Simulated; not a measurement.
# Mo: a trial structure relaxed, part 2 of 3

Aim: relax Mo from this start, omega type (P6/mmm, No. 191), and see where it ends.

DFT PBEsol, scalar-relativistic, plane waves, PAW. The steps go on from the part before.

### 3 Coarse relaxation

Input file input.yaml:

```yaml
crystal:
  lattice:
    - [4.7077299181, 0.0, 0.0]
    - [-2.3538649591, 4.0770137032, 0.0]
    - [0.0, 0.0, 2.8860431237]
  atoms:
    - { symbol: Mo, position: [0.0, 0.0, 0.0] }
    - { symbol: Mo, position: [0.3333333333, 0.6666666667, 0.5] }
    - { symbol: Mo, position: [0.6666666667, 0.3333333333, 0.5] }
basis:
  ecutwfc: 420
kpoints:
  mp_grid: { grid: [6, 6, 6] }
hamiltonian:
  xc: pbesol
scf:
  occupations: { method: gaussian, width: 0.1 }
  lower_state_search: "off"
output:
  forces: true
  stress: true
  eigenvalues: true
relax:
  adjacent_minimum: "off"
  f_tol: 0.04
  max_steps: 70
  cell: { stress_tol: 0.4 }
```

Standard output:

```text
Warning: RAYON_NUM_THREADS=1 ignored (pool sized by the plan → 1); use --threads N
Engine: dft, aarch64-unknown-linux-gnu
Pseudopotentials: kind: paw
Pseudopotential: Mo, paw, valence charge 14, recommended cutoff 420 eV (normal), Mo.paw
Functional definition: PBEsol
  exchange = pbesol_x
  correlation = pbesol_c
Crystal: 3 atoms, lattice volume = 55.393 Å³
Basis set: ecut = 420 eV, 1095 PW (Γ), exchange–correlation on 64×64×40 points (8 copies of the dense FFT grid, shifted against one another)
Bands: 26, of which v1, the nominal top of the filled ones, is band 21 counted from 1 (20 counted from 0)
Symmetry: 24 space group operations
Space group: P6/mmm (ITA 191), of the structure as read, at distance tolerance 3.8e-5 Å
k-points: 28 of 216
Non-local potential: Mo, projectors of the file, l = 0: 3, l = 1: 2, l = 2: 2, l = 3: 1
PAW form: soft (Blöchl's): semilocal exchange-correlation on the pseudo side does not see the compensation charge
PAW frozen core: Mo, regenerated for the run's functional, and the local potential with it (the file was generated under x = pbe(κ = 0.804, μ = 0.2195149727645171), c = pbe(β = 0.06672455060314922))
PAW one-centre angular grid: Mo, 590 points (default); XC on 64 Gauss nodes
Initial density: superposition of atomic densities (neutral atoms: chi_scale 0, normalization atom), corrected by the library's trained network
Initial wavefunctions: pseudopotential atomic-orbital guess
Functional: x = pbesol(κ = 0.804, μ = 0.12345679012345678), c = pbesol(β = 0.046)
SCF iter   1: F=—  HF=-14689.941123 eV  |F-HF|=—  |Δ(HF+E_count)|=         —  Δρ=5.66e-3  dr2=8.91e-3  ethr=1.77e-3  ⟨swp⟩=5.1  Hψ=2780  notcnv=0
preconditioner: auto → none  [metal: Δε(μ)=0.008 eV  Ē_g=3.448 eV  σ=0.100 eV  W_gap=0.04  n_scr=8 (ndim 8)  ℏωp=21.2 eV  f_vac=0.000  D(μ)=6.11/eV (n_scr^D=70)  sad-step TF]
SCF iter   2: F=—  HF=-14689.942645 eV  |F-HF|=—  |Δ(HF+E_count)|=   1.52e-3  Δρ=3.21e-3  dr2=3.04e-3  ethr=2.12e-5  ⟨swp⟩=1.6  Hψ=1046  notcnv=0
SCF iter   3: F=—  HF=-14689.942631 eV  |F-HF|=—  |Δ(HF+E_count)|=   1.46e-5  Δρ=5.46e-4  dr2=1.69e-4  ethr=7.25e-6  ⟨swp⟩=2.0  Hψ=958  notcnv=0
SCF iter   4: F=—  HF=-14689.942596 eV  |F-HF|=—  |Δ(HF+E_count)|=   3.52e-5  Δρ=1.78e-4  dr2=1.91e-5  ethr=4.02e-7  ⟨swp⟩=2.6  Hψ=1304  notcnv=0
SCF iter   5: F=—  HF=-14689.942607 eV  |F-HF|=—  |Δ(HF+E_count)|=   1.10e-5  Δρ=3.29e-5  dr2=4.43e-7  ethr=4.54e-8  ⟨swp⟩=2.4  Hψ=984  notcnv=0
SCF iter   6: F=-14689.942606 eV  HF=-14689.942606 eV  |F-HF|=3.58e-8  |Δ(HF+E_count)|=   9.78e-8  Δρ=8.97e-6  dr2=4.83e-8  ethr=2.38e-10  ⟨swp⟩=4.6  Hψ=2637  notcnv=0
SCF 1 converged in 6 iterations: F = -14689.942606 eV  dr2 = 4.83e-8
relax step   1: F+E_penalty+E_count = -14689.94260643 eV  Δ(F+E_penalty+E_count) = +0.000e0 eV  max|allowed force component| = 1.480e-16 eV/Å  Δτ_max = 0.0000 Å  P = -30.064 GPa  Ω = 55.393 Å³  (6 SCF iters, dr2 threshold 1.00e-7 eV, accepted)
Crystal: 3 atoms, lattice volume = 49.919 Å³
Basis set: ecut = 420 eV, 963 PW (Γ), exchange–correlation on 64×64×40 points (8 copies of the dense FFT grid, shifted against one another)
Initial density: handed on by an earlier stage of this run
Initial wavefunctions: those handed on with the density
iter 1 solved again at ethr=3.52e-5 eV; its pass at ethr=3.10e-3 eV (dr2=1.48e-2 eV) is discarded
SCF iter   1: F=—  HF=-14690.848676 eV  |F-HF|=—  |Δ(HF+E_count)|=         —  Δρ=6.93e-3  dr2=1.52e-2  ethr=3.52e-5  ⟨swp⟩=2.4  Hψ=4327  notcnv=0
preconditioner: auto → none  [metal: Δε(μ)=0.010 eV  Ē_g=3.945 eV  σ=0.100 eV  W_gap=0.05  n_scr=8 (ndim 8)  ℏωp=22.3 eV  f_vac=0.000  D(μ)=5.57/eV (n_scr^D=68)]
SCF iter   2: F=—  HF=-14690.846992 eV  |F-HF|=—  |Δ(HF+E_count)|=   1.68e-3  Δρ=3.31e-3  dr2=2.15e-3  ethr=3.52e-5  ⟨swp⟩=2.0  Hψ=965  notcnv=0
SCF iter   3: F=—  HF=-14690.847261 eV  |F-HF|=—  |Δ(HF+E_count)|=   2.69e-4  Δρ=8.44e-4  dr2=2.15e-4  ethr=5.13e-6  ⟨swp⟩=1.8  Hψ=1162  notcnv=0
SCF iter   4: F=—  HF=-14690.847255 eV  |F-HF|=—  |Δ(HF+E_count)|=   6.88e-6  Δρ=1.24e-4  dr2=5.01e-6  ethr=5.12e-7  ⟨swp⟩=2.1  Hψ=982  notcnv=0
iter 5 did not close the SCF: its close was put off for the readings that it lacked (scf_convergence_deferred on its scf_iter line)
SCF iter   5: F=-14690.847255 eV  HF=-14690.847255 eV  |F-HF|=4.53e-8  |Δ(HF+E_count)|=   3.91e-9  Δρ=4.33e-5  dr2=2.09e-7  ethr=1.19e-8  ⟨swp⟩=2.3  Hψ=1088  notcnv=0
SCF iter   6: F=-14690.847255 eV  HF=-14690.847255 eV  |F-HF|=1.64e-10  |Δ(HF+E_count)|=   5.97e-8  Δρ=3.64e-6  dr2=2.35e-9  ethr=4.97e-10  ⟨swp⟩=2.3  Hψ=2755  notcnv=0
the search or the solves at the SCF's close seem to have found levels that the self-consistency loop had missed (the run counts 1). By its estimate they hold under 1e-12 electrons; where the run keeps them, the occupations were computed again with them
SCF 2 converged in 6 iterations: F = -14690.847255 eV  dr2 = 2.35e-9
relax step   2: F+E_penalty+E_count = -14690.84725458 eV  Δ(F+E_penalty+E_count) = -9.046e-1 eV  max|allowed force component| = 1.295e-16 eV/Å  Δτ_max = 0.0000 Å  P = -14.831 GPa  Ω = 49.919 Å³  energy of the carried Pulay correction = +6.567e-4 eV  (6 SCF iters, dr2 threshold 3.00e-7 eV, accepted)
Crystal: 3 atoms, lattice volume = 46.872 Å³
Basis set: ecut = 420 eV, 915 PW (Γ), exchange–correlation on 64×64×40 points (8 copies of the dense FFT grid, shifted against one another)
iter 1 solved again at ethr=1.92e-5 eV; its pass at ethr=3.10e-3 eV (dr2=8.08e-3 eV) is discarded
SCF iter   1: F=—  HF=-14691.222974 eV  |F-HF|=—  |Δ(HF+E_count)|=         —  Δρ=5.49e-3  dr2=8.49e-3  ethr=1.92e-5  ⟨swp⟩=1.5  Hψ=4337  notcnv=0
preconditioner: auto → none  [metal: Δε(μ)=0.008 eV  Ē_g=4.296 eV  σ=0.100 eV  W_gap=0.04  n_scr=8 (ndim 8)  ℏωp=23.0 eV  f_vac=0.000  D(μ)=4.54/eV (n_scr^D=56)]
SCF iter   2: F=—  HF=-14691.221958 eV  |F-HF|=—  |Δ(HF+E_count)|=   1.02e-3  Δρ=2.54e-3  dr2=1.34e-3  ethr=1.92e-5  ⟨swp⟩=1.7  Hψ=845  notcnv=0
SCF iter   3: F=—  HF=-14691.222101 eV  |F-HF|=—  |Δ(HF+E_count)|=   1.43e-4  Δρ=4.58e-4  dr2=5.31e-5  ethr=3.18e-6  ⟨swp⟩=1.8  Hψ=970  notcnv=0
SCF iter   4: F=—  HF=-14691.222108 eV  |F-HF|=—  |Δ(HF+E_count)|=   6.82e-6  Δρ=1.02e-4  dr2=3.41e-6  ethr=1.26e-7  ⟨swp⟩=2.4  Hψ=1184  notcnv=0
iter 5 did not close the SCF: its close was put off for the readings that it lacked (scf_convergence_deferred on its scf_iter line)
SCF iter   5: F=-14691.222108 eV  HF=-14691.222108 eV  |F-HF|=1.49e-8  |Δ(HF+E_count)|=   1.69e-7  Δρ=2.16e-5  dr2=4.41e-8  ethr=8.13e-9  ⟨swp⟩=2.2  Hψ=1077  notcnv=0
SCF iter   6: F=-14691.222108 eV  HF=-14691.222108 eV  |F-HF|=2.19e-9  |Δ(HF+E_count)|=   1.87e-8  Δρ=2.78e-6  dr2=2.72e-9  ethr=1.05e-10  ⟨swp⟩=2.0  Hψ=2472  notcnv=0
SCF 3 converged in 6 iterations: F = -14691.222108 eV  dr2 = 2.72e-9
relax step   3: F+E_penalty+E_count = -14691.22210788 eV  Δ(F+E_penalty+E_count) = -3.749e-1 eV  max|allowed force component| = 1.850e-17 eV/Å  Δτ_max = 0.0000 Å  P = -1.713 GPa  Ω = 46.872 Å³  energy of the carried Pulay correction = +1.063e-3 eV  (6 SCF iters, dr2 threshold 3.00e-7 eV, accepted)
Crystal: 3 atoms, lattice volume = 45.613 Å³
Basis set: ecut = 420 eV, 903 PW (Γ), exchange–correlation on 64×64×40 points (8 copies of the dense FFT grid, shifted against one another)
iter 1 solved again at ethr=2.80e-5 eV; its pass at ethr=3.10e-3 eV (dr2=1.18e-2 eV) is discarded
SCF iter   1: F=—  HF=-14691.274391 eV  |F-HF|=—  |Δ(HF+E_count)|=         —  Δρ=5.32e-3  dr2=1.26e-2  ethr=2.80e-5  ⟨swp⟩=1.6  Hψ=4188  notcnv=0
preconditioner: auto → none  [metal: Δε(μ)=0.017 eV  Ē_g=4.528 eV  σ=0.100 eV  W_gap=0.09  n_scr=8 (ndim 8)  ℏωp=23.3 eV  f_vac=0.000  D(μ)=4.25/eV (n_scr^D=56)]
SCF iter   2: F=—  HF=-14691.271495 eV  |F-HF|=—  |Δ(HF+E_count)|=   2.90e-3  Δρ=2.07e-3  dr2=1.30e-3  ethr=2.80e-5  ⟨swp⟩=2.4  Hψ=1006  notcnv=0
SCF iter   3: F=—  HF=-14691.271428 eV  |F-HF|=—  |Δ(HF+E_count)|=   6.70e-5  Δρ=4.63e-4  dr2=4.18e-5  ethr=3.10e-6  ⟨swp⟩=2.2  Hψ=1042  notcnv=0
SCF iter   4: F=—  HF=-14691.271436 eV  |F-HF|=—  |Δ(HF+E_count)|=   7.94e-6  Δρ=7.27e-5  dr2=1.07e-6  ethr=9.96e-8  ⟨swp⟩=2.8  Hψ=1258  notcnv=0
iter 5 did not close the SCF: its close was put off for the readings that it lacked (scf_convergence_deferred on its scf_iter line)
SCF iter   5: F=-14691.271436 eV  HF=-14691.271436 eV  |F-HF|=1.94e-8  |Δ(HF+E_count)|=   8.89e-8  Δρ=1.98e-5  dr2=4.10e-8  ethr=2.55e-9  ⟨swp⟩=2.3  Hψ=1273  notcnv=0
SCF iter   6: F=-14691.271436 eV  HF=-14691.271436 eV  |F-HF|=2.18e-9  |Δ(HF+E_count)|=   2.51e-8  Δρ=2.96e-6  dr2=3.00e-9  ethr=9.77e-11  ⟨swp⟩=2.3  Hψ=2310  notcnv=0
SCF 4 converged in 6 iterations: F = -14691.271436 eV  dr2 = 3.00e-9
relax step   4: F+E_penalty+E_count = -14691.27143561 eV  Δ(F+E_penalty+E_count) = -4.933e-2 eV  max|allowed force component| = 4.163e-17 eV/Å  Δτ_max = 0.0000 Å  P = +6.288 GPa  Ω = 45.613 Å³  energy of the carried Pulay correction = +1.250e-3 eV  (6 SCF iters, dr2 threshold 3.00e-7 eV, accepted)
Crystal: 3 atoms, lattice volume = 46.763 Å³
iter 1 solved again at ethr=2.58e-6 eV; its pass at ethr=3.10e-3 eV (dr2=1.08e-3 eV) is discarded
SCF iter   1: F=—  HF=-14691.295913 eV  |F-HF|=—  |Δ(HF+E_count)|=         —  Δρ=1.72e-3  dr2=1.02e-3  ethr=2.58e-6  ⟨swp⟩=2.1  Hψ=4218  notcnv=0
preconditioner: auto → none  [metal: Δε(μ)=0.030 eV  Ē_g=4.389 eV  σ=0.100 eV  W_gap=0.16  n_scr=8 (ndim 8)  ℏωp=23.0 eV  f_vac=0.000  D(μ)=4.31/eV (n_scr^D=56)]
SCF iter   2: F=—  HF=-14691.295869 eV  |F-HF|=—  |Δ(HF+E_count)|=   4.38e-5  Δρ=7.25e-4  dr2=1.35e-4  ethr=2.44e-6  ⟨swp⟩=2.2  Hψ=1045  notcnv=0
SCF iter   3: F=—  HF=-14691.295914 eV  |F-HF|=—  |Δ(HF+E_count)|=   4.50e-5  Δρ=1.48e-4  dr2=3.95e-6  ethr=3.22e-7  ⟨swp⟩=1.5  Hψ=764  notcnv=0
iter 4 did not close the SCF: its close was put off for the readings that it lacked (scf_convergence_deferred on its scf_iter line)
SCF iter   4: F=-14691.295916 eV  HF=-14691.295916 eV  |F-HF|=1.06e-7  |Δ(HF+E_count)|=   2.29e-6  Δρ=2.21e-5  dr2=1.66e-7  ethr=9.41e-9  ⟨swp⟩=2.0  Hψ=1195  notcnv=0
iter 5 did not close the SCF: its close was put off for the readings that it lacked (scf_convergence_deferred on its scf_iter line)
SCF iter   5: F=-14691.295916 eV  HF=-14691.295916 eV  |F-HF|=6.71e-10  |Δ(HF+E_count)|=   2.46e-8  Δρ=5.53e-6  dr2=3.11e-9  ethr=3.95e-10  ⟨swp⟩=2.0  Hψ=1282  notcnv=0
SCF iter   6: F=-14691.295916 eV  HF=-14691.295916 eV  |F-HF|=5.09e-11  |Δ(HF+E_count)|=   1.21e-9  Δρ=7.88e-7  dr2=1.10e-10  ethr=7.41e-12  ⟨swp⟩=1.3  Hψ=2209  notcnv=0
SCF 5 converged in 6 iterations: F = -14691.295916 eV  dr2 = 1.10e-10
relax step   5: F+E_penalty+E_count = -14691.29591598 eV  Δ(F+E_penalty+E_count) = -2.448e-2 eV  max|allowed force component| = 8.018e-17 eV/Å  Δτ_max = 0.0000 Å  P = -0.752 GPa  Ω = 46.763 Å³  energy of the carried Pulay correction = +1.093e-3 eV  (6 SCF iters, dr2 threshold 3.00e-7 eV, accepted)
Crystal: 3 atoms, lattice volume = 46.624 Å³
iter 1 solved again at ethr=2.40e-8 eV; its pass at ethr=3.10e-3 eV (dr2=1.01e-5 eV) is discarded
SCF iter   1: F=—  HF=-14691.296287 eV  |F-HF|=—  |Δ(HF+E_count)|=         —  Δρ=1.68e-4  dr2=6.27e-6  ethr=2.40e-8  ⟨swp⟩=3.0  Hψ=4106  notcnv=0
preconditioner: auto → none  [metal: Δε(μ)=0.007 eV  Ē_g=4.400 eV  σ=0.100 eV  W_gap=0.04  n_scr=8 (ndim 8)  ℏωp=23.1 eV  f_vac=0.000  D(μ)=4.26/eV (n_scr^D=56)]
SCF iter   2: F=—  HF=-14691.296289 eV  |F-HF|=—  |Δ(HF+E_count)|=   2.17e-6  Δρ=8.27e-5  dr2=1.19e-6  ethr=1.49e-8  ⟨swp⟩=2.0  Hψ=923  notcnv=0
iter 3 did not close the SCF: its close was put off for the readings that it lacked (scf_convergence_deferred on its scf_iter line)
SCF iter   3: F=-14691.296289 eV  HF=-14691.296289 eV  |F-HF|=2.28e-8  |Δ(HF+E_count)|=   4.87e-7  Δρ=1.02e-5  dr2=3.99e-8  ethr=2.82e-9  ⟨swp⟩=1.0  Hψ=741  notcnv=0
iter 4 did not close the SCF: its close was put off for the readings that it lacked (scf_convergence_deferred on its scf_iter line)
SCF iter   4: F=-14691.296289 eV  HF=-14691.296289 eV  |F-HF|=1.20e-10  |Δ(HF+E_count)|=   4.05e-9  Δρ=2.38e-6  dr2=8.43e-10  ethr=9.50e-11  ⟨swp⟩=2.0  Hψ=1232  notcnv=0
iter 5 did not close the SCF: its close was put off for the readings that it lacked (scf_convergence_deferred on its scf_iter line)
SCF iter   5: F=-14691.296289 eV  HF=-14691.296289 eV  |F-HF|=1.27e-10  |Δ(HF+E_count)|=  2.22e-10  Δρ=5.51e-7  dr2=1.44e-10  ethr=2.01e-12  ⟨swp⟩=2.1  Hψ=1296  notcnv=0
SCF iter   6: F=-14691.296289 eV  HF=-14691.296289 eV  |F-HF|=1.82e-12  |Δ(HF+E_count)|=  3.46e-11  Δρ=1.16e-7  dr2=3.07e-12  ethr=1.00e-12  ⟨swp⟩=1.0  Hψ=1582  notcnv=0
SCF 6 converged in 6 iterations: F = -14691.296289 eV  dr2 = 3.07e-12
relax step   6: F+E_penalty+E_count = -14691.29628929 eV  Δ(F+E_penalty+E_count) = -3.733e-4 eV  max|allowed force component| = 2.159e-16 eV/Å  Δτ_max = 0.0000 Å  P = -0.012 GPa  Ω = 46.624 Å³  energy of the carried Pulay correction = +1.111e-3 eV  (6 SCF iters, dr2 threshold 3.00e-7 eV, accepted)
Basis set: ecut = 420 eV, 915 PW (Γ), exchange–correlation on 64×64×36 points (8 copies of the dense FFT grid, shifted against one another)
Initial wavefunctions: pseudopotential atomic-orbital guess (no wavefunctions were taken with the density)
iter 1 solved again at ethr=1.91e-8 eV; its pass at ethr=3.10e-3 eV (dr2=8.02e-6 eV) is discarded
SCF iter   1: F=—  HF=-14691.295091 eV  |F-HF|=—  |Δ(HF+E_count)|=         —  Δρ=2.71e-4  dr2=4.22e-6  ethr=1.91e-8  ⟨swp⟩=3.2  Hψ=4954  notcnv=0
preconditioner: auto → none  [metal: Δε(μ)=0.007 eV  Ē_g=4.400 eV  σ=0.100 eV  W_gap=0.04  n_scr=8 (ndim 8)  ℏωp=23.1 eV  f_vac=0.000  D(μ)=4.27/eV (n_scr^D=56)]
SCF iter   2: F=—  HF=-14691.295094 eV  |F-HF|=—  |Δ(HF+E_count)|=   3.63e-6  Δρ=1.30e-4  dr2=8.71e-7  ethr=1.00e-8  ⟨swp⟩=1.4  Hψ=864  notcnv=0
SCF iter   3: F=—  HF=-14691.295095 eV  |F-HF|=—  |Δ(HF+E_count)|=   6.23e-7  Δρ=1.09e-5  dr2=1.61e-8  ethr=2.07e-9  ⟨swp⟩=2.4  Hψ=1281  notcnv=0
iter 4 did not close the SCF: its close was put off for the readings that it lacked (scf_convergence_deferred on its scf_iter line)
SCF iter   4: F=-14691.295095 eV  HF=-14691.295095 eV  |F-HF|=2.91e-10  |Δ(HF+E_count)|=   4.65e-9  Δρ=2.85e-6  dr2=8.85e-10  ethr=3.84e-11  ⟨swp⟩=2.0  Hψ=1300  notcnv=0
iter 5 did not close the SCF: its close was put off for the readings that it lacked (scf_convergence_deferred on its scf_iter line)
SCF iter   5: F=-14691.295095 eV  HF=-14691.295095 eV  |F-HF|=1.82e-11  |Δ(HF+E_count)|=  3.78e-10  Δρ=5.07e-7  dr2=5.29e-11  ethr=2.11e-12  ⟨swp⟩=2.8  Hψ=1294  notcnv=0
SCF iter   6: F=-14691.295095 eV  HF=-14691.295095 eV  |F-HF|=0.00e0  |Δ(HF+E_count)|=  3.64e-12  Δρ=4.97e-8  dr2=5.50e-13  ethr=1.00e-12  ⟨swp⟩=2.0  Hψ=2039  notcnv=0
SCF 7 converged in 6 iterations: F = -14691.295095 eV  dr2 = 5.50e-13
relax step   7: F+E_penalty+E_count = -14691.29509482 eV  Δ(F+E_penalty+E_count) = +1.194e-3 eV  max|allowed force component| = 2.344e-16 eV/Å  Δτ_max = 0.0000 Å  P = -0.007 GPa  Ω = 46.624 Å³  stress off target by 7.96e-3 GPa  SCF on the basis re-selected at this cell (its energy is not comparable with the rows above)  (6 SCF iters)
basis re-selected at this cell: Δ(F+E_penalty+E_count) = +1.194e-3 eV, ΔP = +0.005 GPa vs the last step (what re-selecting the basis moved, of the pressure what is left beyond the Pulay correction that the steps carried, after the strain that the cell walked since its last selection, with what the two solves' SCF thresholds leave and, on support functions, any second-order correction that the steps lacked; it is no measure of the basis error at this ecutwfc). The dense FFT grid was sized anew with the basis: this SCF ran on 32×32×18 points, the steps before it on 32×32×20, so part of this shift can come from that change (see relax.cell in the input reference). This SCF's stress stands 7.96e-3 GPa from its target on what of the cell is left free (relax.cell.stress_tol is 4.00e-1 GPa) and its largest allowed force component is 2.34e-16 eV/Å (relax.f_tol is 4.00e-2 eV/Å): within both
SCF converged after 6 iterations
Free energy (F): -14691.295095 eV
Harris-Foulkes:  -14691.295095 eV  (|F-HF|=0.00e0)
Internal energy: -14691.273771 eV  (E = F + TS)
E sigma→0 (E₀):  -14691.284433 eV
Entropy (-TS):   -0.021324 eV (-7.108 meV/atom)
Fermi energy:    20.942164 eV
--- Per-component energies (eV) ---
  E_band       = -159.661646
  E_kinetic    = 1327.205512
  E_local      = -2378.809526  (includes V_loc(G=0)·N_el)
  E_nonlocal   = 436.919834
  E_hartree    = 789.180449
  E_xc         = -547.785855
  E_vxc        = -686.212138  (∫ρ·V_xc dr)
  E_paw        = -9432.617115  (= ΣΔE_a)
  E_vpaw       = -437.126328  (= ΣTr[D̂ρ^β])
  E_aug_tail   = 0.000120  (compensation charges beyond the density's cutoff)
  E_ewald      = -4885.995088
  E_core_change = 0.627898  (= ΣΔE_core)
  E_smearing   = -0.021324  (= −TS)
  E_closure    = 0.000000  (closes the sum)
  Σ components = -14691.295095   (vs F -14691.295095, Δ=0.00e0)
--- Forces (eV/Å), atoms counted from 1 ---
  atom   1  Mo    -0.00000000    -0.00000000     0.00000000
  atom   2  Mo     0.00000000     0.00000000    -0.00000000
  atom   3  Mo    -0.00000000    -0.00000000     0.00000000
  max |Σ_I F_I| component: 1.85e-17 eV/Å
--- Stress (GPa, compression-positive) ---
       -0.006855       0.000000       0.000000
        0.000000      -0.006855       0.000000
        0.000000       0.000000      -0.007957
  P = ⅓ Tr σ = -0.0072 GPa (-0.072 kbar)
--- Band table (eV; the first three rows and the last of 28) ---
  k-point 0: bands = ["-40.0204", "-39.8038", "-39.6391", "-14.2698", "-14.2698", "-14.2043", "-14.2043", "-13.2943", "-13.2943", "-13.2143", "-12.9731", "-12.8804", "13.8599", "16.1158", "18.0197", "18.4070", "18.6827", "18.6827", "18.7419", "18.7419", "20.3460", "20.3460", "22.7809", "22.7809", "22.8689", "22.8689"]
  k-point 1: bands = ["-39.9440", "-39.7486", "-39.5751", "-14.2058", "-14.2058", "-14.1137", "-14.1137", "-13.6910", "-13.4823", "-13.3498", "-13.2792", "-13.2792", "14.7176", "17.4396", "18.0164", "18.0164", "18.2884", "18.2884", "19.7168", "19.8063", "20.4623", "20.4623", "21.8595", "21.8595", "22.6778", "22.6778"]
  k-point 2: bands = ["-39.7822", "-39.6420", "-39.4446", "-14.5709", "-14.4396", "-14.2287", "-14.0753", "-14.0753", "-13.9143", "-13.9143", "-13.2642", "-13.2642", "16.5840", "16.5840", "16.5924", "17.2154", "17.2154", "19.6045", "20.3305", "20.3305", "20.8268", "20.8268", "23.0491", "23.0491", "23.7405", "23.8882"]
  k-point 27: bands = ["-39.6929", "-39.4869", "-39.4869", "-15.0584", "-14.8155", "-14.8155", "-14.0112", "-13.7553", "-13.7553", "-13.6427", "-13.6427", "-13.1622", "15.4896", "17.1116", "17.1116", "17.6933", "17.6933", "18.5433", "19.9937", "19.9937", "20.7286", "20.7286", "20.7824", "24.3993", "24.7975", "25.1393"]
--- Relaxed structure (6 steps of the walk, 6 accepted, 1 SCFs on fresh bases) ---
  F+E_penalty+E_count = -14691.29509482 eV   max|allowed force component| = 2.344e-16 eV/Å   (the final SCF, on the basis selected at the relaxed cell)
  cell:  # Å, volume = 46.6243 Å³
    - [4.61870028261056, 2.8321627512977893e-11, 0.0]
    - [-2.3093501413298076, 3.9999117771929504, 0.0]
    - [0.0, 9.72075208374131e-35, 2.523724879713975]
  atoms:
    - { symbol: Mo, position: [-2.1610497426241643e-34, 7.348248602433351e-35, 0.0] }
    - { symbol: Mo, position: [0.33333333333333337, 0.6666666666666666, 0.5] }
    - { symbol: Mo, position: [0.6666666666666667, 0.33333333333333326, 0.5] }
```

Wall time 27 s (1 thread of an Arm CPU, shared host); peak memory 0.39 GiB.

The steps of the relaxation:

| step | energy from step 1 (eV/cell) | largest force component (eV/Å) | pressure (GPa) | volume (Å³) |
| --- | --- | --- | --- | --- |
| 1 | 0.0000 | 0.0000 | -30.06 | 55.39 |
| 2 | -0.9046 | 0.0000 | -14.83 | 49.92 |
| 3 | -1.2795 | 0.0000 | -1.71 | 46.87 |
| 4 | -1.3288 | 0.0000 | 6.29 | 45.61 |
| 5 | -1.3533 | 0.0000 | -0.75 | 46.76 |
| 6 | -1.3537 | 0.0000 | -0.01 | 46.62 |
| 7 | -1.3525 | 0.0000 | -0.01 | 46.62 |

Step 1 is the start. Step 7 repeats the geometry before it on a plane-wave basis chosen anew for that cell, so its energy need not be comparable with the rows above.

|  | before | after | change |
| --- | --- | --- | --- |
| a (Å) | 4.708 | 4.619 | -1.9 % |
| b (Å) | 4.708 | 4.619 | -1.9 % |
| c (Å) | 2.886 | 2.524 | -12.6 % |
| volume (Å³/atom) | 18.46 | 15.54 | -15.8 % |
| shortest distance (Å) | 2.718 | 2.524 | -7.1 % |
| space group (0.01 Å) | P6/mmm | P6/mmm | same |

Forces and stress were held to the start's 24 operations: a distortion of lower symmetry was not tested.

(Part 2 of 3 ends here.)
